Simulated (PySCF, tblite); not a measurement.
# C5H10BrFGe: geometry, infrared bands and NMR shifts

Wanted: the infrared bands and NMR shifts of C5H10BrFGe (`[F][Ge@@H]1[CH2]CC[C@@H](Br)[CH2]1`), by calculation.

Computed with tblite 0.8.0 and PySCF 2.14.0, with density-fitted response routines of our own, on a single molecule in the gas phase. Atoms count from 0, in the outputs and in this text.

## Step 1: Starting geometry

18 atoms, charge 0, multiplicity 1; geometry from: force field or distance geometry start.

Bonds of the start (Å): F0–Ge1 1.71, Ge1–C2 1.95, C2–C3 1.52, C3–C4 1.51, C4–C5 1.49, C5–Br6 1.95, C5–C7 1.53, C7–Ge1 1.97, Ge1–H8 1.55, C2–H9 1.10, C2–H10 1.11, C3–H11 1.12, C3–H12 1.10, C4–H13 1.13, C4–H14 1.09, C5–H15 1.11, C7–H16 1.12, C7–H17 1.09.

## Step 2: Relaxing the molecule with GFN2-xTB

Job settings and geometry (Å):

```
{"job": {"kind": "relax", "xc": "GFN2-xTB", "basis": "xTB"}, "charge": 0, "multiplicity": 1}
F     -0.131500     3.239500     0.627200
Ge     0.017800     1.673200    -0.045900
C     -1.578000     0.559400     0.100200
C     -1.145500    -0.684200    -0.662800
C     -0.051100    -1.428800     0.071800
C      1.277500    -0.758800     0.067200
Br     1.905400    -0.263200    -1.706300
C      1.336100     0.538700     0.881800
H      0.387500     1.700500    -1.547200
H     -2.473900     1.036100    -0.334700
H     -1.735100     0.227300     1.147500
H     -2.030800    -1.344800    -0.867600
H     -0.787800    -0.304200    -1.630900
H      0.085000    -2.399300    -0.481000
H     -0.424300    -1.664300     1.071200
H      2.031100    -1.461600     0.492800
H      0.982900     0.353000     1.923300
H      2.325900     0.987800     0.881900
```

On the command line:

```
OMP_NUM_THREADS=1 python probes_run.py task.json out
```

The driver reads the jobs from task.json and runs them one after another.

What it wrote:

```text
step      E/eV     max force
  0    -722.99621    2.118
  1    -723.18879    1.121
  2    -723.28371    0.900
  3    -723.37555    0.755
  4    -723.45442    0.746
  5    -723.51271    0.590
  6    -723.54574    0.397
  7    -723.56553    0.305
  8    -723.58126    0.315
  9    -723.59931    0.457
 10    -723.61724    0.466
 11    -723.63013    0.284
 12    -723.63823    0.249
 13    -723.64478    0.248
 14    -723.65222    0.276
 15    -723.66062    0.252
 16    -723.66868    0.209
 17    -723.67644    0.212
 18    -723.68513    0.266
 19    -723.69411    0.288
 20    -723.70156    0.196
 21    -723.70722    0.175
 22    -723.71166    0.186
 23    -723.71586    0.230
 24    -723.71970    0.175
 25    -723.72269    0.150
 26    -723.72517    0.133
 27    -723.72795    0.169
 28    -723.73143    0.172
 29    -723.73527    0.160
 30    -723.73930    0.215
 31    -723.74392    0.201
 32    -723.74936    0.260
 33    -723.75481    0.206
 34    -723.75935    0.167
 35    -723.76304    0.171
 36    -723.76647    0.166
 37    -723.76969    0.155
 38    -723.77217    0.102
 39    -723.77385    0.117
 40    -723.77520    0.099
 41    -723.77636    0.100
 42    -723.77729    0.068
 43    -723.77799    0.057
 44    -723.77850    0.050
 45    -723.77902    0.058
 46    -723.77950    0.040
 47    -723.77988    0.040
 48    -723.78023    0.038
 49    -723.78058    0.041
 50    -723.78086    0.035
 51    -723.78104    0.033
 52    -723.78119    0.036
 53    -723.78136    0.032
 54    -723.78155    0.030
 55    -723.78171    0.024
 56    -723.78180    0.019
 57    -723.78186    0.014
 58    -723.78190    0.012
 59    -723.78193    0.011
 60    -723.78195    0.011
 61    -723.78197    0.012
 62    -723.78199    0.013
 63    -723.78200    0.009
```

The steps of the relaxation: (not every step is listed)

| step | energy from step 0 (eV) | largest force (eV/Å) |
| --- | --- | --- |
| 0 | 0.0000 | 2.1181 |
| 1 | -0.1926 | 1.1211 |
| 2 | -0.2875 | 0.8998 |
| 3 | -0.3793 | 0.7552 |
| 4 | -0.4582 | 0.7462 |
| 5 | -0.5165 | 0.5904 |
| 6 | -0.5495 | 0.3969 |
| 7 | -0.5693 | 0.3053 |
| 8 | -0.5851 | 0.3146 |
| 13 | -0.6486 | 0.2482 |
| 18 | -0.6889 | 0.2662 |
| 23 | -0.7197 | 0.2304 |
| 28 | -0.7352 | 0.1716 |
| 33 | -0.7586 | 0.2062 |
| 38 | -0.7760 | 0.1024 |
| 43 | -0.7818 | 0.0574 |
| 48 | -0.7840 | 0.0383 |
| 53 | -0.7851 | 0.0317 |
| 58 | -0.7857 | 0.0121 |
| 59 | -0.7857 | 0.0114 |
| 60 | -0.7857 | 0.0110 |
| 61 | -0.7858 | 0.0122 |
| 62 | -0.7858 | 0.0128 |
| 63 | -0.7858 | 0.0092 |

Distances of close pairs at the start and the end, largest changes first:

| bond | before (Å) | after (Å) | change (Å) |
| --- | --- | --- | --- |
| F0–Ge1 | 1.711 | 1.769 | +0.057 |
| C4–C5 | 1.488 | 1.526 | +0.038 |
| Ge1–C2 | 1.952 | 1.986 | +0.035 |
| Ge1–H8 | 1.546 | 1.512 | -0.034 |
| C4–H13 | 1.125 | 1.094 | -0.031 |
| C3–H11 | 1.123 | 1.094 | -0.029 |
| C5–Br6 | 1.946 | 1.970 | +0.025 |
| C7–H16 | 1.115 | 1.093 | -0.022 |

The end geometry stands in the next job.

## Step 3: Infrared spectrum with GFN2-xTB

Job settings and geometry (Å):

```
{"job": {"kind": "ir", "xc": "GFN2-xTB", "basis": "xTB"}, "charge": 0, "multiplicity": 1}
F     -0.310420     2.966163     1.190607
Ge     0.034072     1.744470    -0.041010
C     -1.569047     0.577711    -0.157527
C     -1.186368    -0.816858    -0.649575
C     -0.054532    -1.469742     0.146851
C      1.311440    -0.795450     0.055111
Br     1.798663    -0.518064    -1.833833
C      1.402010     0.544855     0.760491
H      0.453720     2.624124    -1.197423
H     -2.343797     0.997863    -0.798200
H     -1.979730     0.516968     0.853841
H     -2.062187    -1.469091    -0.584558
H     -0.902491    -0.767748    -1.702864
H      0.049524    -2.501748    -0.200458
H     -0.328299    -1.500728     1.206582
H      2.077362    -1.479922     0.434108
H      1.186923     0.409414     1.823356
H      2.414398     0.944099     0.682845
```

What it wrote:

```text
mode    cm-1     km/mol
  1      57.7      2.35
  2      78.7      6.25
  3     135.8     12.23
  4     166.9      7.75
  5     202.5      2.05
  6     237.2      2.42
  7     304.7      3.62
  8     334.9      3.28
  9     389.8      0.68
 10     461.8    152.88
 11     482.5     24.19
 12     538.5     53.33
 13     546.9     33.59
 14     570.1     32.68
 15     628.2     70.38
 16     680.5     45.77
 17     759.4     62.76
 18     777.1     47.87
 19     841.8      3.82
 20     905.1     25.11
 21     963.1      6.00
 22     978.9     17.34
 23    1048.9      1.52
 24    1086.7      1.68
 25    1120.4     11.78
 26    1155.2      0.67
 27    1167.8      4.81
 28    1188.2     29.87
 29    1231.0     10.71
 30    1242.4     23.54
 31    1270.6      1.72
 32    1303.1      2.02
 33    1350.1      0.76
 34    1353.2      4.63
 35    1440.4      3.06
 36    1445.4     10.11
 37    1472.1      6.27
 38    1495.9      8.68
 39    1897.1    300.50
 40    2921.3     23.83
 41    2941.5      6.72
 42    2944.9      9.01
 43    2952.1     20.76
 44    2955.6     65.80
 45    2970.4     30.29
 46    2974.2     19.27
 47    2981.3     24.32
 48    2988.5     41.07
```

Which atoms move in the most intense modes:

| cm⁻¹ | km/mol | atoms |
| --- | --- | --- |
| 462 | 152.9 | F0 74 %, Ge1 19 % |
| 538 | 53.3 | H8 40 %, C7 13 %, C2 11 %, C5 10 % |
| 628 | 70.4 | H8 90 % |
| 680 | 45.8 | C5 36 %, C7 18 % |
| 759 | 62.8 | H9 15 %, H16 14 %, C7 13 %, H8 12 % |
| 777 | 47.9 | C7 16 %, H17 15 %, H16 14 %, H9 13 % |
| 1897 | 300.5 | H8 98 % |
| 2956 | 65.8 | H11 57 % |

## Step 4: Shielding tensors: PBE0/pcSseg-1

The job, as its differences from that of step 3:

```diff
@@ -1,2 +1,2 @@
-{"job": {"kind": "ir", "xc": "GFN2-xTB", "basis": "xTB"}, "charge": 0, "multiplicity": 1}
+{"job": {"kind": "nmr", "xc": "PBE0", "basis": "pcSseg-1"}, "charge": 0, "multiplicity": 1}
 F     -0.310420     2.966163     1.190607
```

With the program's defaults for keys left out, this is: GIAO PBE0/pcSseg-1 NMR shielding, non-relativistic, gas phase.

What it wrote:

```text
coarse grid: 70672 points
cycle   1  E = -4946.0493988040  dE = -1.126e+00  |g| = 1.282e+00  |ddm| = 3.974e+00
cycle   2  E = -4945.9000059431  dE =  1.494e-01  |g| = 1.504e+00  |ddm| = 1.629e+00
cycle   3  E = -4946.1759589393  dE = -2.760e-01  |g| = 3.086e-01  |ddm| = 1.203e+00
cycle   4  E = -4946.1885319229  dE = -1.257e-02  |g| = 9.413e-02  |ddm| = 2.437e-01
cycle   5  E = -4946.1897375113  dE = -1.206e-03  |g| = 1.836e-02  |ddm| = 7.700e-02
cycle   6  E = -4946.1898012212  dE = -6.371e-05  |g| = 5.198e-03  |ddm| = 2.143e-02
cycle   7  E = -4946.1898073444  dE = -6.123e-06  |g| = 1.916e-03  |ddm| = 6.221e-03
final grid: 147480 points
cycle   8  E = -4946.1897144206  dE =  8.356e-07  |g| = 2.787e-03  |ddm| = 4.486e-03
cycle   9  E = -4946.1897117899  dE =  2.631e-06  |g| = 4.296e-03  |ddm| = 6.225e-03
cycle  10  E = -4946.1897161155  dE = -4.326e-06  |g| = 2.083e-04  |ddm| = 3.986e-03
cycle  11  E = -4946.1897161235  dE = -8.024e-09  |g| = 3.770e-05  |ddm| = 2.031e-04
cycle  12  E = -4946.1897161237  dE = -2.074e-10  |g| = 8.671e-06  |ddm| = 3.101e-05
converged SCF energy = -4946.1897161237

GIAO shielding tensors (ppm)
atom      isotropic    diamagn.    paramagn.     s11        s22        s33       span
  0 F      402.678     473.795     -71.118    385.824    402.433    419.776     33.952
  1 Ge    1272.499    2752.135   -1479.635   1151.015   1252.851   1413.632    262.617
  2 C      164.950     250.045     -85.094    153.100    163.699    178.053     24.953
  3 C      162.161     245.746     -83.585    151.553    164.696    170.236     18.683
  4 C      146.837     246.542     -99.705    136.315    143.821    160.375     24.060
  5 C      118.034     246.179    -128.146     83.242    113.598    157.262     74.020
  6 Br    2188.508    3123.999    -935.490   1646.893   2037.718   2880.914   1234.021
  7 C      151.468     250.718     -99.250    129.547    144.056    180.802     51.255
  8 H       25.501      27.030      -1.529     17.597     22.977     35.930     18.334
  9 H       29.967      28.685       1.282     24.791     27.523     37.586     12.795
 10 H       30.406      29.987       0.419     25.913     28.573     36.732     10.819
 11 H       29.710      28.867       0.844     23.387     27.744     38.000     14.613
 12 H       29.024      29.695      -0.670     24.252     30.221     32.600      8.348
 13 H       29.600      29.690      -0.090     24.466     27.800     36.533     12.067
 14 H       29.970      30.646      -0.676     26.400     27.439     36.072      9.672
 15 H       26.717      29.913      -3.196     21.975     24.971     33.204     11.229
 16 H       30.091      30.424      -0.333     25.734     27.196     37.343     11.610
 17 H       29.198      29.722      -0.524     24.741     27.968     34.885     10.144
```

It took 62 s on 1 thread of Arm Neoverse V1, shared host; peak memory 1.1 GiB.

The references, computed at this level on geometries of the same kind, shield at (ppm): ¹H TMS 31.72, ¹³C TMS 186.9, ¹⁹F CFCl3 170.9, ⁷³Ge GeMe4 1331, ⁷⁹Br HBr 2622. Their shielding less the atom's gives the shift. The references are single molecules in the gas phase, so shifts against H2O, NH3, PH3, H3PO4 or CFCl3 are not on the usual liquid scales and can be off by tens of ppm.

| atoms | environment | σ (ppm) | δ (ppm) |
| --- | --- | --- | --- |
| C5 | sp3 CH bonded to Br | 118.0 | 68.9 |
| C4 | sp3 CH2 in a ring | 146.8 | 40.1 |
| C7 | sp3 CH2 bonded to Ge | 151.5 | 35.5 |
| C3 | sp3 CH2 in a ring | 162.2 | 24.8 |
| C2 | sp3 CH2 bonded to Ge | 165.0 | 22.0 |
| H8 | hydrogen on a germanium bonded to 2 C, F, in a 6-membered ring | 25.50 | 6.22 |
| H15 | hydrogen on an sp3 CH bonded to Br | 26.72 | 5.00 |
| H12 | hydrogen on an sp3 CH2 in a ring | 29.02 | 2.69 |
| H17 | hydrogen on an sp3 CH2 bonded to Ge | 29.20 | 2.52 |
| H13 | hydrogen on an sp3 CH2 in a ring | 29.60 | 2.12 |
| H11 | hydrogen on an sp3 CH2 in a ring | 29.71 | 2.01 |
| H9 | hydrogen on an sp3 CH2 bonded to Ge | 29.97 | 1.75 |
| H14 | hydrogen on an sp3 CH2 in a ring | 29.97 | 1.75 |
| H16 | hydrogen on an sp3 CH2 bonded to Ge | 30.09 | 1.63 |
| H10 | hydrogen on an sp3 CH2 bonded to Ge | 30.41 | 1.31 |
| F0 | fluorine bonded to Ge | 402.7 | -231.7 |
| Ge1 | germanium bonded to 2 C, F, H, in a 6-membered ring | 1272 | 58 |
| Br6 | bromine bonded to C | 2189 | 434 |

Charges from the same density, by scheme (e):

| atoms | Mulliken | IAO | Hirshfeld | ESP fit |
| --- | --- | --- | --- | --- |
| F0 | -0.51 | -0.55 | -0.28 | -0.40 |
| Ge1 | 0.90 | 1.04 | 0.45 | 0.69 |
| C2 | -0.48 | -0.52 | -0.15 | -0.36 |
| C3 | -0.23 | -0.25 | -0.08 | 0.04 |
| C4 | -0.14 | -0.26 | -0.07 | -0.23 |
| C5 | -0.29 | -0.11 | 0.00 | -0.26 |
| Br6 | -0.14 | -0.09 | -0.02 | -0.09 |
| C7 | -0.40 | -0.52 | -0.16 | -0.42 |

Mayer bond orders: F0–Ge1 0.78, Ge1–C2 0.93, C2–C3 1.01, C3–C4 1.04, C4–C5 0.98, C5–Br6 0.98, C5–C7 0.97, C7–Ge1 0.89.

Ring of atoms Ge1, C2, C3, C4, C5, C7: NICS(0) -1.6, NICS(1) -2.2, NICS(1)zz 1.4 ppm (means of both faces; NICS(1) differs between them: -3.3 and -1.2).

The two faces differ (NICS(1)zz 4.0 and -1.2 ppm).

## Step 5: Outcome

```
                                 quantity                                                           value
strongest single infrared mode (GFN2-xTB)                                           1897 cm⁻¹, 300 km/mol
             zero-point energy (GFN2-xTB)                                                   85.7 kcal/mol
   ¹³C shifts against TMS (PBE0/pcSseg-1)                                68.9, 40.1, 35.5, 24.8, 22.0 ppm
    ¹H shifts against TMS (PBE0/pcSseg-1)  6.22, 5.00, 2.69, 2.52, 2.12, 2.01, 1.75, 1.75, 1.63, 1.31 ppm
 ¹⁹F shifts against CFCl3 (PBE0/pcSseg-1)                                                      -231.7 ppm
⁷³Ge shifts against GeMe4 (PBE0/pcSseg-1)                                                          58 ppm
  ⁷⁹Br shifts against HBr (PBE0/pcSseg-1)                                                         434 ppm
```

**Reading.** The optimisation took 63 steps and gained 0.786 eV; among the close pairs (by a distance rule), F0–Ge1 changed most, from 1.711 to 1.769 Å. No mode is imaginary among the 48: a minimum at this level. The strongest single mode, at 1897 cm⁻¹, moves mainly H8. Unscaled tight-binding wavenumbers are off by several per cent, some by more. Its intensities can rank the bands wrongly. C5 stands next to heavy halogen, whose spin-orbit shielding this run leaves out, so the computed shift lies too far downfield, most of all for carbon beside Br or I. At PBE0/pcSseg-1: The largest span, 1234 ppm, is at Br6, where the paramagnetic term is -935 ppm. Spin-orbit coupling is left out, which matters for shieldings and couplings at and beside the heavy atoms.
